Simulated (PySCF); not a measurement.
# NiN₆H₁₈ (+2): ligand-field states

What do calculations give for the ligand-field states of NiN₆H₁₈ (+2)?

Programs: PySCF 2.14.0, with routines of our own; each step states its level. All values are computed. Atoms count from 0.

## (1) The system as given

25 atoms, charge 2, states of the metal's open shell are computed; geometry from: model geometry, bond lengths from ionic radii.

## (2) Ligand-field states: state-averaged CASSCF

The job: settings as JSON, then the geometry in Å.

```
{"job": {"kind": "lf", "basis": {"metal": "x2c-TZVPall", "ligand": "x2c-SVPall"}, "nevpt": true}, "charge": 2, "metal": "Ni", "open_shell": "d8"}
Ni     0.000000     0.000000     0.000000
N      0.000000     0.000000     2.120000
H      0.942357     0.000000     2.510337
H     -0.471179     0.816105     2.510337
H     -0.471179    -0.816105     2.510337
N      0.000000     0.000000    -2.120000
H     -0.942357     0.000000    -2.510337
H      0.471179     0.816105    -2.510337
H      0.471179    -0.816105    -2.510337
N      2.120000     0.000000     0.000000
H      2.510337     0.942357     0.000000
H      2.510337    -0.471179     0.816105
H      2.510337    -0.471179    -0.816105
N     -2.120000     0.000000     0.000000
H     -2.510337    -0.942357     0.000000
H     -2.510337     0.471179     0.816105
H     -2.510337     0.471179    -0.816105
N      0.000000     2.120000     0.000000
H      0.000000     2.510337     0.942357
H      0.816105     2.510337    -0.471179
H     -0.816105     2.510337    -0.471179
N     -0.000000    -2.120000     0.000000
H     -0.000000    -2.510337    -0.942357
H      0.816105    -2.510337     0.471179
H     -0.816105    -2.510337     0.471179
```

With the program's defaults for keys left out, this is: state-averaged CASSCF of the metal d shell, SC-NEVPT2 on the averaged canonical orbitals, state-interaction spin-orbit coupling.

Run with:

```console
> OMP_NUM_THREADS=1 python lf_run.py task.json out
```

The driver reads the jobs from task.json and runs them one after another.

The program printed:

```text
basis functions 222, electrons 86, active (8e, 5o)
stage 1: DIIS on the effective Fock matrix, level shift 0.30
cycle   1  E = -1855.0862906468  dE = -1.855e+03  max|g| = 3.220e-01
cycle   2  E = -1855.6855111081  dE = -5.992e-01  max|g| = 1.307e-01
cycle   3  E = -1855.6961477650  dE = -1.064e-02  max|g| = 1.757e-01
cycle   4  E = -1855.7333421227  dE = -3.719e-02  max|g| = 9.931e-02
cycle   5  E = -1855.7702698853  dE = -3.693e-02  max|g| = 5.357e-02
cycle   6  E = -1855.7688729841  dE =  1.397e-03  max|g| = 3.581e-02
cycle   7  E = -1855.7727538361  dE = -3.881e-03  max|g| = 2.385e-02
cycle   8  E = -1855.7740263119  dE = -1.272e-03  max|g| = 7.635e-03
cycle   9  E = -1855.7740663815  dE = -4.007e-05  max|g| = 5.847e-03
cycle  10  E = -1855.7742034817  dE = -1.371e-04  max|g| = 2.624e-03
[... 4 cycles left out ...]
cycle  15  E = -1855.7741890177  dE =  4.738e-06  max|g| = 3.527e-03
cycle  16  E = -1855.7741823373  dE =  6.680e-06  max|g| = 3.677e-03
cycle  17  E = -1855.7741676503  dE =  1.469e-05  max|g| = 4.333e-03
cycle  18  E = -1855.7741399149  dE =  2.774e-05  max|g| = 5.683e-03
cycle  19  E = -1855.7740845481  dE =  5.537e-05  max|g| = 6.633e-03
cycle  20  E = -1855.7740300567  dE =  5.449e-05  max|g| = 8.800e-03
cycle  21  E = -1855.7738541221  dE =  1.759e-04  max|g| = 9.035e-03
cycle  22  E = -1855.7734701187  dE =  3.840e-04  max|g| = 1.760e-02
cycle  23  E = -1855.7726842693  dE =  7.858e-04  max|g| = 1.983e-02
cycle  24  E = -1855.7709801612  dE =  1.704e-03  max|g| = 3.417e-02
stage 2: quasi-Newton rotations from the point of smallest gradient
cycle  26  E = -1855.7742399558  dE = -1.935e-05  max|g| = 8.671e-04
cycle  27  E = -1855.7742402924  dE = -3.366e-07  max|g| = 8.278e-04
cycle  28  E = -1855.7742405423  dE = -2.499e-07  max|g| = 3.999e-05
cycle  29  E = -1855.7742405503  dE = -8.029e-09  max|g| = 1.393e-05
cycle  30  E = -1855.7742405515  dE = -1.137e-09  max|g| = 3.041e-06
converged average energy = -1855.7742405515

 mult deg   label        CASSCF/cm-1   NEVPT2/cm-1
   3   1   3Ag                 0.0           0.0
   3   1   3Ag              9126.0       12517.2
   3   2   3Eg              9164.3       12567.0
   1   2   1Eg             18496.3       16495.0
   3   1   3Ag             15535.4       20625.2
   3   2   3Eg             15559.3       20643.3
   1   1   1Ag             26847.0       28378.1
   1   2   1Eg             26881.7       28427.1
   1   1   1Ag             29938.5       28574.4
   3   1   3Ag             30726.8       32653.4
   3   2   3Eg             30812.8       32778.3
   1   1   1Ag             33464.7       34510.3
   1   2   1Eg             33494.4       34550.6
   1   2   1Eg             39869.5       43936.8
   1   2   1Eg             40503.9       44468.9
   1   1   1Ag             40569.2       44552.1
   1   1   1Ag             73137.0       69652.8

spin-orbit levels / cm-1
      0.00  x2  3Ag 0.99
      0.20  x1  3Ag 0.99
  12225.56  x2  3Eg 0.58 3Ag 0.38
  12398.69  x1  3Ag 0.70 3Eg 0.29
  12422.43  x2  3Eg 0.84 3Ag 0.16
  12773.33  x2  3Eg 0.54 3Ag 0.44
  12798.44  x1  3Eg 0.99
  12948.39  x1  3Eg 0.71 3Ag 0.29
  16526.83  x2  1Eg 0.94
  19783.37  x1  3Eg 0.66 3Ag 0.34
  20309.29  x2  3Ag 0.51 3Eg 0.49
  20315.82  x1  3Eg 0.99
  21166.25  x1  3Ag 0.66 3Eg 0.34
  21177.16  x2  3Eg 0.82 3Ag 0.17
  21379.51  x2  3Eg 0.65 3Ag 0.30
  28269.25  x1  1Ag 0.94 3Ag 0.04
  28318.59  x2  1Eg 0.94 3Eg 0.04
  28698.86  x1  1Ag 0.99
  32559.09  x2  3Eg 0.51 3Ag 0.49
  32722.00  x1  3Ag 0.71 3Eg 0.23 1Ag 0.05
  32790.17  x2  3Eg 0.81 3Ag 0.14 1Eg 0.05
  33074.00  x2  3Eg 0.63 3Ag 0.36
  33127.40  x1  3Eg 0.99
  33326.65  x1  3Eg 0.75 3Ag 0.25
  34622.91  x1  1Ag 0.99
  34662.56  x2  1Eg 0.99
  44051.36  x2  1Eg 1.00
  44572.74  x2  1Eg 1.00
  44655.84  x1  1Ag 1.00
  69797.84  x1  1Ag 1.00
```

It took 31 s on 1 thread of Intel Xeon Platinum 8375C at 2.90GHz, shared host; peak memory 0.6 GiB.

From this job:

| quantity | value |
| --- | --- |
| spin-orbit constant ζ | 646 cm⁻¹ |

Powder susceptibility:

| T (K) | χT (cm³ K/mol) | μ(eff) |
| --- | --- | --- |
| 2 | 1.192 | 3.09 |
| 5 | 1.193 | 3.09 |
| 10 | 1.194 | 3.09 |
| 20 | 1.196 | 3.09 |
| 30 | 1.197 | 3.09 |
| 50 | 1.200 | 3.10 |
| 75 | 1.203 | 3.10 |
| 100 | 1.207 | 3.11 |
| 150 | 1.214 | 3.12 |
| 200 | 1.221 | 3.12 |
| 250 | 1.228 | 3.13 |
| 300 | 1.235 | 3.14 |

## (3) Ligand-field states: state-averaged CASSCF (bond length × 0.92)

The job: settings as JSON, then the geometry in Å.

```
{"job": {"kind": "lf", "basis": {"metal": "x2c-TZVPall", "ligand": "x2c-SVPall"}, "nevpt": true, "reuse": true}, "charge": 2, "metal": "Ni", "open_shell": "d8"}
Ni     0.000000     0.000000     0.000000
N      0.000000     0.000000     1.950400
H      0.942357     0.000000     2.340737
H     -0.471179     0.816105     2.340737
H     -0.471179    -0.816105     2.340737
N      0.000000     0.000000    -1.950400
H     -0.942357     0.000000    -2.340737
H      0.471179     0.816105    -2.340737
H      0.471179    -0.816105    -2.340737
N      1.950400     0.000000     0.000000
H      2.340737     0.942357     0.000000
H      2.340737    -0.471179     0.816105
H      2.340737    -0.471179    -0.816105
N     -1.950400     0.000000     0.000000
H     -2.340737    -0.942357     0.000000
H     -2.340737     0.471179     0.816105
H     -2.340737     0.471179    -0.816105
N      0.000000     1.950400     0.000000
H      0.000000     2.340737     0.942357
H      0.816105     2.340737    -0.471179
H     -0.816105     2.340737    -0.471179
N     -0.000000    -1.950400     0.000000
H     -0.000000    -2.340737    -0.942357
H      0.816105    -2.340737     0.471179
H     -0.816105    -2.340737     0.471179
```

Level: state-averaged CASSCF of the metal d shell, SC-NEVPT2 on the averaged canonical orbitals, state-interaction spin-orbit coupling.

The program printed:

```text
basis functions 222, electrons 86, active (8e, 5o)
start from the orbitals of the previous structure
stage 1: DIIS on the effective Fock matrix, level shift 0.30
cycle   1  E = -1846.8296586021  dE = -1.847e+03  max|g| = 7.046e+00
cycle   2  E = -1854.8303730916  dE = -8.001e+00  max|g| = 8.074e-01
cycle   3  E = -1855.4388818420  dE = -6.085e-01  max|g| = 6.382e-01
cycle   4  E = -1855.6249315830  dE = -1.860e-01  max|g| = 9.823e-02
cycle   5  E = -1855.6398704722  dE = -1.494e-02  max|g| = 4.280e-02
cycle   6  E = -1855.6467239524  dE = -6.853e-03  max|g| = 2.643e-02
cycle   7  E = -1855.6485545948  dE = -1.831e-03  max|g| = 1.450e-02
cycle   8  E = -1855.6491858040  dE = -6.312e-04  max|g| = 9.860e-03
cycle   9  E = -1855.6494182980  dE = -2.325e-04  max|g| = 3.479e-03
cycle  10  E = -1855.6494745600  dE = -5.626e-05  max|g| = 1.891e-03
cycle  11  E = -1855.6494897407  dE = -1.518e-05  max|g| = 9.292e-04
cycle  12  E = -1855.6494911341  dE = -1.393e-06  max|g| = 4.841e-04
cycle  13  E = -1855.6494924036  dE = -1.269e-06  max|g| = 2.940e-04
cycle  14  E = -1855.6494925610  dE = -1.574e-07  max|g| = 2.568e-04
cycle  15  E = -1855.6494926964  dE = -1.354e-07  max|g| = 1.339e-04
cycle  16  E = -1855.6494927421  dE = -4.572e-08  max|g| = 8.519e-05
cycle  17  E = -1855.6494927530  dE = -1.092e-08  max|g| = 4.582e-05
cycle  18  E = -1855.6494927579  dE = -4.872e-09  max|g| = 3.270e-05
cycle  19  E = -1855.6494927594  dE = -1.499e-09  max|g| = 2.038e-05
cycle  20  E = -1855.6494927599  dE = -4.775e-10  max|g| = 1.530e-05
cycle  21  E = -1855.6494927601  dE = -2.485e-10  max|g| = 9.545e-06
converged average energy = -1855.6494927601

 mult deg   label        CASSCF/cm-1   NEVPT2/cm-1
   3   1   3Ag                 0.0           0.0
   1   2   1Eg             18359.5       16149.5
   3   1   3Ag             15017.8       20291.5
   3   2   3Eg             15092.5       20384.8
   1   1   1Ag             31282.9       29252.8
   3   2   3Eg             24176.9       30724.8
   3   1   3Ag             24180.0       30743.9
   1   1   1Ag             32694.0       35984.7
   1   2   1Eg             32773.6       36087.1
   1   1   1Ag             38676.2       41477.6
   1   2   1Eg             38734.5       41554.1
   3   1   3Ag             39275.2       45133.9
   3   2   3Eg             39490.4       45417.4
   1   2   1Eg             50894.1       58647.9
   1   2   1Eg             51348.4       58989.4
   1   1   1Ag             51479.8       59142.2
   1   1   1Ag             81673.2       81865.0

spin-orbit levels / cm-1
      0.00  x2  3Ag 1.00
      0.16  x1  3Ag 1.00
  16021.76  x2  1Eg 0.97
  20174.87  x1  3Ag 0.74 3Eg 0.26
  20212.37  x2  3Eg 0.57 3Ag 0.42
  20284.80  x2  3Eg 0.75 3Ag 0.22
  20536.79  x2  3Eg 0.65 3Ag 0.34
  20577.96  x1  3Eg 0.99
  20720.37  x1  3Eg 0.74 3Ag 0.26
  28850.89  x1  1Ag 0.74 3Eg 0.18 3Ag 0.09
  30455.46  x1  3Eg 0.99
  30468.75  x2  3Eg 0.51 3Ag 0.48
  30553.96  x1  3Eg 0.50 1Ag 0.26 3Ag 0.23
  31121.99  x2  3Eg 0.84 3Ag 0.16
  31128.26  x1  3Ag 0.68 3Eg 0.32
  31199.14  x2  3Eg 0.64 3Ag 0.35
  35954.46  x1  1Ag 0.99
  36057.12  x2  1Eg 0.99
  41542.30  x1  1Ag 1.00
  41617.94  x2  1Eg 1.00
  45148.25  x2  3Ag 0.81 3Eg 0.19
  45180.94  x1  3Ag 0.87 3Eg 0.12
  45380.27  x2  3Eg 0.96
  45572.90  x2  3Eg 0.84 3Ag 0.16
  45658.94  x1  3Eg 1.00
  45718.66  x1  3Eg 0.87 3Ag 0.12
  58729.69  x2  1Eg 1.00
  59067.10  x2  1Eg 1.00
  59219.53  x1  1Ag 1.00
  81976.40  x1  1Ag 1.00
```

Wall time 25 s (1 thread of Intel Xeon Platinum 8375C at 2.90GHz, shared host); peak memory 0.6 GiB.

From this job:

| quantity | value |
| --- | --- |
| spin-orbit constant ζ | 640 cm⁻¹ |

Powder susceptibility:

| T (K) | χT (cm³ K/mol) | μ(eff) |
| --- | --- | --- |
| 2 | 1.112 | 2.98 |
| 20 | 1.115 | 2.99 |
| 100 | 1.121 | 2.99 |
| 300 | 1.137 | 3.02 |

## (4) Ligand-field states: state-averaged CASSCF (bond length × 0.95)

The job: settings as JSON, then the geometry in Å.

```
{"job": {"kind": "lf", "basis": {"metal": "x2c-TZVPall", "ligand": "x2c-SVPall"}, "nevpt": true, "reuse": true}, "charge": 2, "metal": "Ni", "open_shell": "d8"}
Ni     0.000000     0.000000     0.000000
N      0.000000     0.000000     2.014000
H      0.942357     0.000000     2.404337
H     -0.471179     0.816105     2.404337
H     -0.471179    -0.816105     2.404337
N      0.000000     0.000000    -2.014000
H     -0.942357     0.000000    -2.404337
H      0.471179     0.816105    -2.404337
H      0.471179    -0.816105    -2.404337
N      2.014000     0.000000     0.000000
H      2.404337     0.942357     0.000000
H      2.404337    -0.471179     0.816105
H      2.404337    -0.471179    -0.816105
N     -2.014000     0.000000     0.000000
H     -2.404337    -0.942357     0.000000
H     -2.404337     0.471179     0.816105
H     -2.404337     0.471179    -0.816105
N      0.000000     2.014000     0.000000
H      0.000000     2.404337     0.942357
H      0.816105     2.404337    -0.471179
H     -0.816105     2.404337    -0.471179
N     -0.000000    -2.014000     0.000000
H     -0.000000    -2.404337    -0.942357
H      0.816105    -2.404337     0.471179
H     -0.816105    -2.404337     0.471179
```

Level: state-averaged CASSCF of the metal d shell, SC-NEVPT2 on the averaged canonical orbitals, state-interaction spin-orbit coupling.

The program printed:

```text
basis functions 222, electrons 86, active (8e, 5o)
start from the orbitals of the previous structure
stage 1: DIIS on the effective Fock matrix, level shift 0.30
cycle   1  E = -1853.6822373088  dE = -1.854e+03  max|g| = 4.110e+00
cycle   2  E = -1855.6135622583  dE = -1.931e+00  max|g| = 3.517e-01
cycle   3  E = -1855.6977959867  dE = -8.423e-02  max|g| = 1.260e-01
cycle   4  E = -1855.7045646376  dE = -6.769e-03  max|g| = 7.573e-02
cycle   5  E = -1855.7101969218  dE = -5.632e-03  max|g| = 2.001e-02
cycle   6  E = -1855.7105379887  dE = -3.411e-04  max|g| = 8.443e-03
cycle   7  E = -1855.7105372742  dE =  7.145e-07  max|g| = 5.785e-03
cycle   8  E = -1855.7106005820  dE = -6.331e-05  max|g| = 4.827e-03
cycle   9  E = -1855.7106419486  dE = -4.137e-05  max|g| = 2.545e-03
cycle  10  E = -1855.7106546164  dE = -1.267e-05  max|g| = 1.426e-03
...
cycle  34  E = -1855.7106594925  dE =  1.832e-08  max|g| = 1.404e-04
cycle  35  E = -1855.7106594641  dE =  2.836e-08  max|g| = 1.834e-04
cycle  36  E = -1855.7106594162  dE =  4.786e-08  max|g| = 2.384e-04
cycle  37  E = -1855.7106593497  dE =  6.651e-08  max|g| = 2.923e-04
cycle  38  E = -1855.7106592630  dE =  8.672e-08  max|g| = 3.074e-04
cycle  39  E = -1855.7106591116  dE =  1.514e-07  max|g| = 4.367e-04
cycle  40  E = -1855.7106588693  dE =  2.423e-07  max|g| = 5.374e-04
stage 2: quasi-Newton rotations from the point of smallest gradient
cycle  42  E = -1855.7106595604  dE = -9.989e-09  max|g| = 1.615e-05
cycle  43  E = -1855.7106595606  dE = -1.469e-10  max|g| = 1.956e-05
cycle  44  E = -1855.7106595607  dE = -1.289e-10  max|g| = 7.052e-07
converged average energy = -1855.7106595607

 mult deg   label        CASSCF/cm-1   NEVPT2/cm-1
   3   1   3Ag                 0.0           0.0
   1   2   1Eg             18463.9       16336.9
   3   1   3Ag             12431.3       16888.3
   3   2   3Eg             12490.6       16963.6
   3   2   3Eg             20555.9       26587.6
   3   1   3Ag             20542.2       26588.6
   1   1   1Ag             30819.5       29124.9
   1   1   1Ag             30175.5       32697.2
   1   2   1Eg             30236.3       32780.6
   1   1   1Ag             36390.9       38428.3
   1   2   1Eg             36437.1       38489.8
   3   1   3Ag             35365.5       39393.4
   3   2   3Eg             35521.2       39609.1
   1   2   1Eg             46012.4       52173.2
   1   2   1Eg             46535.9       52577.7
   1   1   1Ag             46640.5       52704.0
   1   1   1Ag             77799.7       76344.8

spin-orbit levels / cm-1
      0.00  x2  3Ag 1.00
      0.17  x1  3Ag 1.00
  15786.19  x2  1Eg 0.64 3Eg 0.23 3Ag 0.13
  16770.25  x1  3Ag 0.73 3Eg 0.27
  16806.23  x2  3Eg 0.78 3Ag 0.21
  17127.44  x2  3Ag 0.54 3Eg 0.44
  17169.52  x1  3Eg 0.99
  17277.95  x2  3Eg 0.53 1Eg 0.35 3Ag 0.11
  17315.72  x1  3Eg 0.73 3Ag 0.27
  25718.99  x1  3Eg 0.64 3Ag 0.32 1Ag 0.04
  26281.40  x1  3Eg 0.99
  26285.06  x2  3Eg 0.50 3Ag 0.50
  27043.70  x1  3Ag 0.66 3Eg 0.33
  27045.96  x2  3Eg 0.82 3Ag 0.17
  27150.16  x2  3Eg 0.66 3Ag 0.32
  29331.17  x1  1Ag 0.96
  32642.48  x1  1Ag 0.98
  32726.08  x2  1Eg 0.98
  38491.79  x1  1Ag 0.98
  38550.01  x2  1Eg 0.98
  39362.14  x2  3Ag 0.66 3Eg 0.34
  39432.30  x1  3Ag 0.80 3Eg 0.18
  39567.19  x2  3Eg 0.91 3Ag 0.07
  39842.13  x2  3Eg 0.72 3Ag 0.26
  39920.54  x1  3Eg 0.98
  40022.28  x1  3Eg 0.81 3Ag 0.18
  52266.87  x2  1Eg 1.00
  52664.22  x2  1Eg 1.00
  52790.36  x1  1Ag 1.00
  76467.99  x1  1Ag 1.00
```

It took 40 s on 1 thread of Intel Xeon Platinum 8375C at 2.90GHz, shared host; peak memory 0.6 GiB.

Key values:

| quantity | value |
| --- | --- |
| spin-orbit constant ζ | 643 cm⁻¹ |

Powder susceptibility:

| T (K) | χT (cm³ K/mol) | μ(eff) |
| --- | --- | --- |
| 2 | 1.138 | 3.02 |
| 20 | 1.141 | 3.02 |
| 100 | 1.149 | 3.03 |
| 300 | 1.169 | 3.06 |

## (5) Ligand-field states: state-averaged CASSCF (bond length × 0.98)

The job: settings as JSON, then the geometry in Å.

```
{"job": {"kind": "lf", "basis": {"metal": "x2c-TZVPall", "ligand": "x2c-SVPall"}, "nevpt": true, "reuse": true}, "charge": 2, "metal": "Ni", "open_shell": "d8"}
Ni     0.000000     0.000000     0.000000
N      0.000000     0.000000     2.077600
H      0.942357     0.000000     2.467937
H     -0.471179     0.816105     2.467937
H     -0.471179    -0.816105     2.467937
N      0.000000     0.000000    -2.077600
H     -0.942357     0.000000    -2.467937
H      0.471179     0.816105    -2.467937
H      0.471179    -0.816105    -2.467937
N      2.077600     0.000000     0.000000
H      2.467937     0.942357     0.000000
H      2.467937    -0.471179     0.816105
H      2.467937    -0.471179    -0.816105
N     -2.077600     0.000000     0.000000
H     -2.467937    -0.942357     0.000000
H     -2.467937     0.471179     0.816105
H     -2.467937     0.471179    -0.816105
N      0.000000     2.077600     0.000000
H      0.000000     2.467937     0.942357
H      0.816105     2.467937    -0.471179
H     -0.816105     2.467937    -0.471179
N     -0.000000    -2.077600     0.000000
H     -0.000000    -2.467937    -0.942357
H      0.816105    -2.467937     0.471179
H     -0.816105    -2.467937     0.471179
```

With the program's defaults for keys left out, this is: state-averaged CASSCF of the metal d shell, SC-NEVPT2 on the averaged canonical orbitals, state-interaction spin-orbit coupling.

The program printed:

```text
basis functions 222, electrons 86, active (8e, 5o)
start from the orbitals of the previous structure
stage 1: DIIS on the effective Fock matrix, level shift 0.30
cycle   1  E = -1854.2653814840  dE = -1.854e+03  max|g| = 4.030e+00
cycle   2  E = -1855.6794326505  dE = -1.414e+00  max|g| = 3.042e-01
cycle   3  E = -1855.7445573204  dE = -6.512e-02  max|g| = 9.615e-02
cycle   4  E = -1855.7495529626  dE = -4.996e-03  max|g| = 6.253e-02
cycle   5  E = -1855.7533230796  dE = -3.770e-03  max|g| = 2.134e-02
cycle   6  E = -1855.7534818918  dE = -1.588e-04  max|g| = 7.290e-03
cycle   7  E = -1855.7536086485  dE = -1.268e-04  max|g| = 3.881e-03
cycle   8  E = -1855.7536307656  dE = -2.212e-05  max|g| = 2.017e-03
cycle   9  E = -1855.7536450830  dE = -1.432e-05  max|g| = 1.035e-03
cycle  10  E = -1855.7536462479  dE = -1.165e-06  max|g| = 5.614e-04
cycle  11  E = -1855.7536468379  dE = -5.899e-07  max|g| = 4.160e-04
cycle  12  E = -1855.7536469590  dE = -1.211e-07  max|g| = 3.122e-04
cycle  13  E = -1855.7536470552  dE = -9.617e-08  max|g| = 3.531e-04
cycle  14  E = -1855.7536472112  dE = -1.561e-07  max|g| = 2.421e-04
cycle  15  E = -1855.7536472714  dE = -6.013e-08  max|g| = 2.594e-04
cycle  16  E = -1855.7536473329  dE = -6.151e-08  max|g| = 2.299e-04
cycle  17  E = -1855.7536472946  dE =  3.831e-08  max|g| = 2.586e-04
cycle  18  E = -1855.7536472348  dE =  5.981e-08  max|g| = 2.784e-04
cycle  19  E = -1855.7536471155  dE =  1.193e-07  max|g| = 3.626e-04
cycle  20  E = -1855.7536469144  dE =  2.010e-07  max|g| = 4.379e-04
cycle  21  E = -1855.7536465048  dE =  4.096e-07  max|g| = 5.676e-04
cycle  22  E = -1855.7536457644  dE =  7.404e-07  max|g| = 8.038e-04
cycle  23  E = -1855.7536444434  dE =  1.321e-06  max|g| = 1.097e-03
cycle  24  E = -1855.7536419674  dE =  2.476e-06  max|g| = 1.503e-03
cycle  25  E = -1855.7536373604  dE =  4.607e-06  max|g| = 2.052e-03
cycle  26  E = -1855.7536287661  dE =  8.594e-06  max|g| = 2.804e-03
stage 2: quasi-Newton rotations from the point of smallest gradient
cycle  28  E = -1855.7536474910  dE = -1.581e-07  max|g| = 7.844e-05
cycle  29  E = -1855.7536474939  dE = -2.868e-09  max|g| = 9.195e-05
cycle  30  E = -1855.7536474966  dE = -2.694e-09  max|g| = 3.169e-06
converged average energy = -1855.7536474966

 mult deg   label        CASSCF/cm-1   NEVPT2/cm-1
   3   1   3Ag                 0.0           0.0
   3   1   3Ag             10317.7       14096.0
   3   2   3Eg             10363.6       14155.2
   1   2   1Eg             18502.0       16452.4
   3   1   3Ag             17386.1       22864.7
   3   2   3Eg             17408.1       22877.6
   1   1   1Ag             30297.1       28829.4
   1   1   1Ag             28065.1       29957.1
   1   2   1Eg             28109.0       30017.3
   3   1   3Ag             32353.5       35001.3
   3   2   3Eg             32463.1       35157.8
   1   1   1Ag             34520.4       35925.4
   1   2   1Eg             34556.1       35973.4
   1   2   1Eg             42067.2       46897.7
   1   2   1Eg             42659.4       47376.8
   1   1   1Ag             42739.2       47476.3
   1   1   1Ag             74776.2       72008.9

spin-orbit levels / cm-1
      0.00  x2  3Ag 1.00
      0.19  x1  3Ag 1.00
  13743.04  x2  3Eg 0.56 3Ag 0.36 1Eg 0.06
  13977.42  x1  3Ag 0.71 3Eg 0.28
  14006.01  x2  3Eg 0.83 3Ag 0.17
  14346.16  x2  3Eg 0.55 3Ag 0.44
  14375.73  x1  3Eg 0.99
  14524.65  x1  3Eg 0.72 3Ag 0.28
  16595.48  x2  1Eg 0.92 3Eg 0.04
  22025.58  x1  3Eg 0.66 3Ag 0.33
  22549.74  x2  3Ag 0.50 3Eg 0.49
  22553.44  x1  3Eg 0.99
  23375.63  x1  3Ag 0.66 3Eg 0.33
  23384.21  x2  3Eg 0.82 3Ag 0.18
  23533.72  x2  3Eg 0.67 3Ag 0.31
  28965.41  x1  1Ag 0.99
  29870.99  x1  1Ag 0.96
  29931.54  x2  1Eg 0.96 3Eg 0.03
  34926.76  x2  3Ag 0.55 3Eg 0.44
  35051.67  x1  3Ag 0.75 3Eg 0.22 1Ag 0.04
  35140.73  x2  3Eg 0.85 3Ag 0.12 1Eg 0.04
  35399.18  x2  3Eg 0.65 3Ag 0.31 1Eg 0.04
  35457.83  x1  3Eg 0.94 1Ag 0.06
  35659.30  x1  3Eg 0.77 3Ag 0.23
  36055.60  x1  1Ag 0.94 3Eg 0.06
  36097.84  x2  1Eg 0.96
  47003.69  x2  1Eg 1.00
  47473.26  x2  1Eg 1.00
  47572.68  x1  1Ag 1.00
  72144.88  x1  1Ag 1.00
```

It took 33 s on 1 thread of Intel Xeon Platinum 8375C at 2.90GHz, shared host; peak memory 0.6 GiB.

From this job:

| quantity | value |
| --- | --- |
| spin-orbit constant ζ | 645 cm⁻¹ |

Powder susceptibility:

| T (K) | χT (cm³ K/mol) | μ(eff) |
| --- | --- | --- |
| 2 | 1.169 | 3.06 |
| 20 | 1.172 | 3.06 |
| 100 | 1.182 | 3.07 |
| 300 | 1.206 | 3.11 |

(Part 1 of 2 ends here.)
